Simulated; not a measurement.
# Hafnium, beta-Sn type under PBE: structure, energy and stiffness, part 3 of 3

What does PBE give for hafnium in the beta-Sn type structure? We relax it, solve it on a dense k-mesh, switch on spin-orbit coupling, then scale the cell to 7 volumes from 88 to 112 % of the relaxed one and try a fit of the equation of state. The k-meshes are 12×12×8 for the relaxation; 18×18×17 for the dense run; 11×11×10 for spin-orbit coupling; 12×12×12 for the volumes.

DFT, PBE, plane waves (420 eV) with PAW, scalar-relativistic. The steps go on from the part before.

### Step 10. At 108 % of the relaxed volume

input.yaml reads:

```yaml
crystal:
  lattice:
    - [-3.4394406763, 3.9072750632, 1.5285179076]
    - [3.9072750632, -3.4394406763, 1.5285179076]
    - [2.183630184, 2.183630184, -0.671678371]
  atoms:
    - { symbol: Hf, position: [0.0195264396, 0.9804735604, 0.0] }
    - { symbol: Hf, position: [0.7304735604, 0.2695264396, 0.5] }
hamiltonian:
  xc: pbe
  pseudopotentials:
    kind: paw
    paw:
      Hf: "pseudopotentials/Hf.paw"
basis:
  ecutwfc: 420
  fft_grid_basis: typed
kpoints:
  mp_grid: { grid: [12, 12, 12], shift: [0, 0, 0] }
magnetization:
  spin_polarized: false
scf:
  occupations: { method: fermi_dirac, width: 0.1 }
  lower_state_search: "off"
output:
  stress: true
```

On the command line:

```sh
$ dft run input.yaml --threads 1 --pin off --max-ram 3584MiB --backend cpu --events-out ev --progress --plain --runs-dir out
```

What it wrote (excerpt; [...] marks lines left out):

```text
[...]
Pseudopotentials: kind: paw
Pseudopotential: Hf, paw, valence charge 26, recommended cutoff 420 eV (normal), <dir>
Functional definition: PBE
[...]
Crystal: 2 atoms, lattice volume = 51.351 Å³
Basis set: ecut = 420 eV, 1011 PW (Γ)
Bands: 32, of which v1, the nominal top of the filled ones, is band 26 counted from 1 (25 counted from 0)
Symmetry: 4 space group operations
[...]
SCF converged after 7 iterations
Free energy (F): -31442.261898 eV
[...]
E sigma→0 (E₀):  -31442.236512 eV
Entropy (-TS):   -0.050772 eV (-25.386 meV/atom)
Fermi energy:    16.901811 eV
[...]
--- Stress (GPa, compression-positive) ---
       -6.729376       0.301853       0.039986
        0.301853      -6.729376       0.039986
        0.039986       0.039986      -6.239689
  P = ⅓ Tr σ = -6.5661 GPa (-65.661 kbar)
```

Run time: 73 s. Hardware: 1 thread of Intel Xeon Platinum 8259CL at 2.50GHz (Skylake/Cascade Lake), shared host; peak memory 0.94 GiB.

### Step 11. At 112 % of the relaxed volume

Edit input.yaml of step 10 so:

```diff
@@ -2,5 +2,5 @@
   lattice:
-    - [-3.4394406763, 3.9072750632, 1.5285179076]
-    - [3.9072750632, -3.4394406763, 1.5285179076]
-    - [2.183630184, 2.183630184, -0.671678371]
+    - [-3.481389209, 3.9549294557, 1.5471602071]
+    - [3.9549294557, -3.481389209, 1.5471602071]
+    - [2.2102624451, 2.2102624451, -0.679870378]
   atoms:
```

On the command line:

```sh
$ dft run input.yaml --threads 1 --pin off --max-ram 3584MiB --backend cpu --events-out ev --progress --plain --runs-dir out
```

What it wrote (excerpt; [...] marks lines left out):

```text
[...]
Pseudopotentials: kind: paw
Pseudopotential: Hf, paw, valence charge 26, recommended cutoff 420 eV (normal), <dir>
Functional definition: PBE
[...]
Crystal: 2 atoms, lattice volume = 53.253 Å³
Basis set: ecut = 420 eV, 1031 PW (Γ)
Bands: 32, of which v1, the nominal top of the filled ones, is band 26 counted from 1 (25 counted from 0)
Symmetry: 4 space group operations
[...]
SCF converged after 6 iterations
Free energy (F): -31442.168784 eV
[...]
E sigma→0 (E₀):  -31442.142760 eV
Entropy (-TS):   -0.052049 eV (-26.024 meV/atom)
Fermi energy:    16.219344 eV
[...]
--- Stress (GPa, compression-positive) ---
       -9.276780       0.383514       0.058705
        0.383514      -9.276780       0.058705
        0.058705       0.058705      -8.592010
  P = ⅓ Tr σ = -9.0485 GPa (-90.485 kbar)
```

Run time: 72 s. Hardware: 1 thread of Intel Xeon Platinum 8259CL at 2.50GHz (Skylake/Cascade Lake), shared host; peak memory 0.96 GiB.

### Step 12. Fitting the volumes

The cell was scaled evenly, with its shape and the fractional positions fixed.

```csv
V (Å³/atom),E − E₀ (meV/atom),P from the stress (GPa),P from the fit (GPa)
20.921,123.7,15.40,15.40
21.872,51.1,9.28,9.26
22.823,11.7,4.19,4.16
23.774,0.0,-0.05,-0.09
24.725,11.4,-3.60,-3.65
25.676,42.1,-6.57,-6.62
26.627,89.0,-9.05,-9.10
```

A third-order Birch-Murnaghan fit gives V₀ = 23.751 Å³/atom, B₀ = 97 GPa and B₀′ = 3.5; it misses no point by more than 0.01 meV/atom.

### Step 13. Results

This closing draws on all 3 parts.

| quantity | value |
| --- | --- |
| space group (spins left aside) | Cmcm (No. 63) |
| conventional cell | a = 3.049 Å, b = 10.127 Å, c = 3.080 Å |
| volume | 23.774 Å³/atom |
| shortest distance | 3.042 Å |
| gap on the mesh | none (levels filled in part) |
| relative to hcp | +201 meV/atom |
| V₀, B₀, B₀′ | 23.751 Å³/atom, 97 GPa, 3.5 |

In words: The relaxation enlarged the cell by 1.2 % in volume. What began as beta-Sn type has relaxed into Cmcm. What follows belongs to that structure, not to the type named at the start. The mesh has less symmetry than the lattice, which may have let the distortion in. It lies 201 meV/atom above the element's reference form at the same level (hcp, from a run of its own), so it is far from stable. Levels at the Fermi energy are filled in part, as in a metal. Totals with and without spin-orbit coupling (-18.6 eV/atom apart) can't be read as binding, since the two-component data shift the zero of energy. The fitted modulus is 97 GPa; letting shape and positions relax at each volume could only lower it.
